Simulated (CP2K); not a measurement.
**SnSiH4F2 (SMILES [F][SnH]([F])[SiH3]): GFN2-xTB**

Aim: the energy difference between two shapes of SnSiH4F2 at GFN2-xTB, from 2 runs. 

The calculation is run with CP2K 2026.2.

4 further runs of the same task are left out: 3 that didn't finish, 1 set aside as unsound or not needed.

## 1. Starting point

The species is SnSiH4F2 (8 atoms), meant as a singlet with charge 0. SMILES: `[F][SnH]([F])[SiH3]`. The coordinates come from a PBE0-D4/def2-TZVP relaxation.

Bond lengths: F1–Sn2 1.919 Å, Sn2–F3 1.919 Å, Sn2–Si4 2.563 Å, Sn2–H5 1.703 Å, Si4–H6 1.483 Å, Si4–H7 1.481 Å, Si4–H8 1.483 Å. Some angles: F1–Sn2–F3 102.5°, F1–Sn2–Si4 107.2°, F3–Sn2–Si4 107.1°, F1–Sn2–H5 105.1°, F3–Sn2–H5 105.1°, Si4–Sn2–H5 127.3°, Sn2–Si4–H6 108.2°, Sn2–Si4–H7 107.6°, Sn2–Si4–H8 108.1°, H6–Si4–H7 111.2°.

## 2. A single-point energy at GFN2-xTB

The input, molecule.xyz:

```xyz
8

F      1.543100    -1.599200     1.156700
Sn     1.193800    -0.045200     0.086200
F      1.792300    -0.595200    -1.652200
Si    -1.351200     0.229100    -0.044600
H      2.330800     1.113200     0.601300
H     -1.854900     0.539400     1.315400
H     -1.914000    -1.045900    -0.545400
H     -1.647900     1.346800    -0.973100
```

The input, calc.inp:

```
&GLOBAL
  PROJECT_NAME calc
  RUN_TYPE ENERGY
  PRINT_LEVEL MEDIUM
&END GLOBAL
&FORCE_EVAL
  METHOD QS
  &DFT
    ! Quickstep
    &QS
      METHOD XTB
      EPS_DEFAULT 1.0E-10
      &XTB
        GFN_TYPE TBLITE
        &TBLITE
          METHOD GFN2
        &END TBLITE
        CHECK_ATOMIC_CHARGES F
      &END XTB
    &END QS
    &POISSON
      PERIODIC NONE
      POISSON_SOLVER ANALYTIC
    &END POISSON
    &SCF
      SCF_GUESS ATOMIC
      EPS_SCF 1.0E-06
      MAX_SCF 150
      ADDED_MOS 8
      &DIAGONALIZATION
        ALGORITHM STANDARD
      &END DIAGONALIZATION
      &MIXING
        METHOD DIRECT_P_MIXING
        ALPHA 0.4
      &END MIXING
      &SMEAR ON
        METHOD FERMI_DIRAC
        ELECTRONIC_TEMPERATURE [K] 300
      &END SMEAR
    &END SCF
    ! extra output
    &PRINT
      &MOMENTS
        PERIODIC F
        REFERENCE COM
        MAX_MOMENT 1
      &END MOMENTS
      &MO ON
        ENERGIES T
        OCCUPATION_NUMBERS T
        NDIGITS 6
        &EACH
          QS_SCF 0
        &END EACH
        ADD_LAST NUMERIC
      &END MO
      &HIRSHFELD OFF
      &END HIRSHFELD
    &END PRINT
  &END DFT
  &SUBSYS
    ! vacuum box
    &CELL
      ABC 20.2 18.9 19
      PERIODIC NONE
    &END CELL
    &TOPOLOGY
      COORD_FILE_NAME molecule.xyz
      COORD_FILE_FORMAT XYZ
      &CENTER_COORDINATES
      &END CENTER_COORDINATES
    &END TOPOLOGY
  &END SUBSYS
&END FORCE_EVAL
```

Run with:

```sh
$ OMP_NUM_THREADS=1 cp2k.psmp -i calc.inp -o calc.out
```

Output (excerpt; [...] marks lines left out):

```text
CP2K| version string:                                       CP2K version 2026.2
[...]
 GLOBAL| Method name                                                        CP2K
[...]
 GLOBAL| Run type                                                         ENERGY
[...]
                             - Atoms:                                          8
[...]
                             - Spherical basis functions:                     30
[...]
 Number of electrons:                                                         26
[...]
  *** SCF run converged in    28 steps ***
[...]
  Fermi energy:                                                -0.31301602328980
[...]
 TB_DIPOLE| Moment [Debye]         -5.62057278       3.62420119       0.79277321
 TB_DIPOLE| Derivative [a.u.]       0.00000000       0.00000000       0.00000000
[...]
 ENERGY| Total FORCE_EVAL ( QS ) energy [hartree]            -15.394989958567422
[...]
```

Run time: 0.36 s. Hardware: 1 thread of Arm Neoverse V1, shared host.

## 3. The distorted shape

The input, molecule.xyz:

```xyz
8

F      1.603229    -1.679160     1.102160
Sn     1.235144    -0.122542     0.148541
F      1.756284    -0.581782    -1.707988
Si    -1.300161     0.234735    -0.054460
H      2.261656     1.209030     0.574687
H     -1.863476     0.552502     1.282988
H     -2.028926    -1.061294    -0.526834
H     -1.513705     1.360119    -0.896341
```

The input, molecule.inp:

```
&GLOBAL
  PROJECT_NAME molecule
  RUN_TYPE ENERGY
  PRINT_LEVEL MEDIUM
&END GLOBAL
&FORCE_EVAL
  METHOD Quickstep
  &DFT
    # Quickstep
    &QS
      METHOD XTB
      EPS_DEFAULT 1.0E-10
      &XTB
        GFN_TYPE TBLITE
        &TBLITE
          METHOD GFN2
        &END TBLITE
        CHECK_ATOMIC_CHARGES F
      &END XTB
    &END QS
    # isolated system
    &POISSON
      PERIODIC NONE
      POISSON_SOLVER ANALYTIC
    &END POISSON
    # SCF settings
    &SCF
      SCF_GUESS ATOMIC
      EPS_SCF 1.0E-06
      MAX_SCF 150
      ADDED_MOS 8
      &DIAGONALIZATION
        ALGORITHM STANDARD
      &END DIAGONALIZATION
      &MIXING
        METHOD DIRECT_P_MIXING
        ALPHA 0.4
      &END MIXING
      &SMEAR ON
        METHOD FERMI_DIRAC
        ELECTRONIC_TEMPERATURE [K] 300
      &END SMEAR
    &END SCF
    # extra output
    &PRINT
      &MOMENTS
        PERIODIC F
        REFERENCE COM
        MAX_MOMENT 1
      &END MOMENTS
      &MO ON
        ENERGIES T
        OCCUPATION_NUMBERS T
        NDIGITS 6
        &EACH
          QS_SCF 0
        &END EACH
        ADD_LAST NUMERIC
      &END MO
      &HIRSHFELD OFF
      &END HIRSHFELD
    &END PRINT
  &END DFT
  &SUBSYS
    # box in angstrom
    &CELL
      ABC 20.3 19 19
      PERIODIC NONE
    &END CELL
    &TOPOLOGY
      COORD_FILE_NAME molecule.xyz
      COORD_FILE_FORMAT XYZ
      &CENTER_COORDINATES
      &END CENTER_COORDINATES
    &END TOPOLOGY
  &END SUBSYS
&END FORCE_EVAL
```

Run with:

```sh
$ OMP_NUM_THREADS=1 cp2k.psmp -i molecule.inp -o molecule.out
```

Output (excerpt; [...] marks lines left out):

```text
CP2K| version string:                                       CP2K version 2026.2
[...]
 GLOBAL| Method name                                                        CP2K
[...]
 GLOBAL| Run type                                                         ENERGY
[...]
                             - Atoms:                                          8
[...]
                             - Spherical basis functions:                     30
[...]
 Number of electrons:                                                         26
[...]
  *** SCF run converged in    27 steps ***
[...]
  Fermi energy:                                                -0.31557389769273
[...]
 TB_DIPOLE| Moment [Debye]         -5.27918874       3.43393138       1.29882303
 TB_DIPOLE| Derivative [a.u.]       0.00000000       0.00000000       0.00000000
[...]
 ENERGY| Total FORCE_EVAL ( QS ) energy [hartree]            -15.387237111850890
[...]
```

Run time: 0.3 s. Hardware: 1 thread of Arm Neoverse V1, shared host.

## 4. Summary of results

At GFN2-xTB:

| quantity | value |
| --- | --- |
| first shape: total energy | -15.39499 Eh |
| first shape: dipole moment (from atomic charges alone) | 6.73 D |
| first shape: HOMO energy | -11.17 eV |
| first shape: LUMO energy | -7.62 eV |
| first shape: HOMO–LUMO gap | 3.55 eV |
| distorted shape: total energy | -15.38724 Eh |
| distorted shape: dipole moment (from atomic charges alone) | 6.43 D |
| distorted shape: HOMO energy | -11.15 eV |
| distorted shape: LUMO energy | -7.69 eV |
| distorted shape: HOMO–LUMO gap | 3.46 eV |
| energy change with the atoms displaced | 0.211 eV |

**Reading.** With the atoms displaced the energy rises by 0.21 eV (4.9 kcal/mol). The first shape isn't relaxed at this level, so the change isn't measured from a minimum. The dipole (first shape) comes from point charges on the atoms alone, without atomic dipoles, so it is partial. The dipole (distorted shape) comes from point charges on the atoms alone, without atomic dipoles, so it is partial.
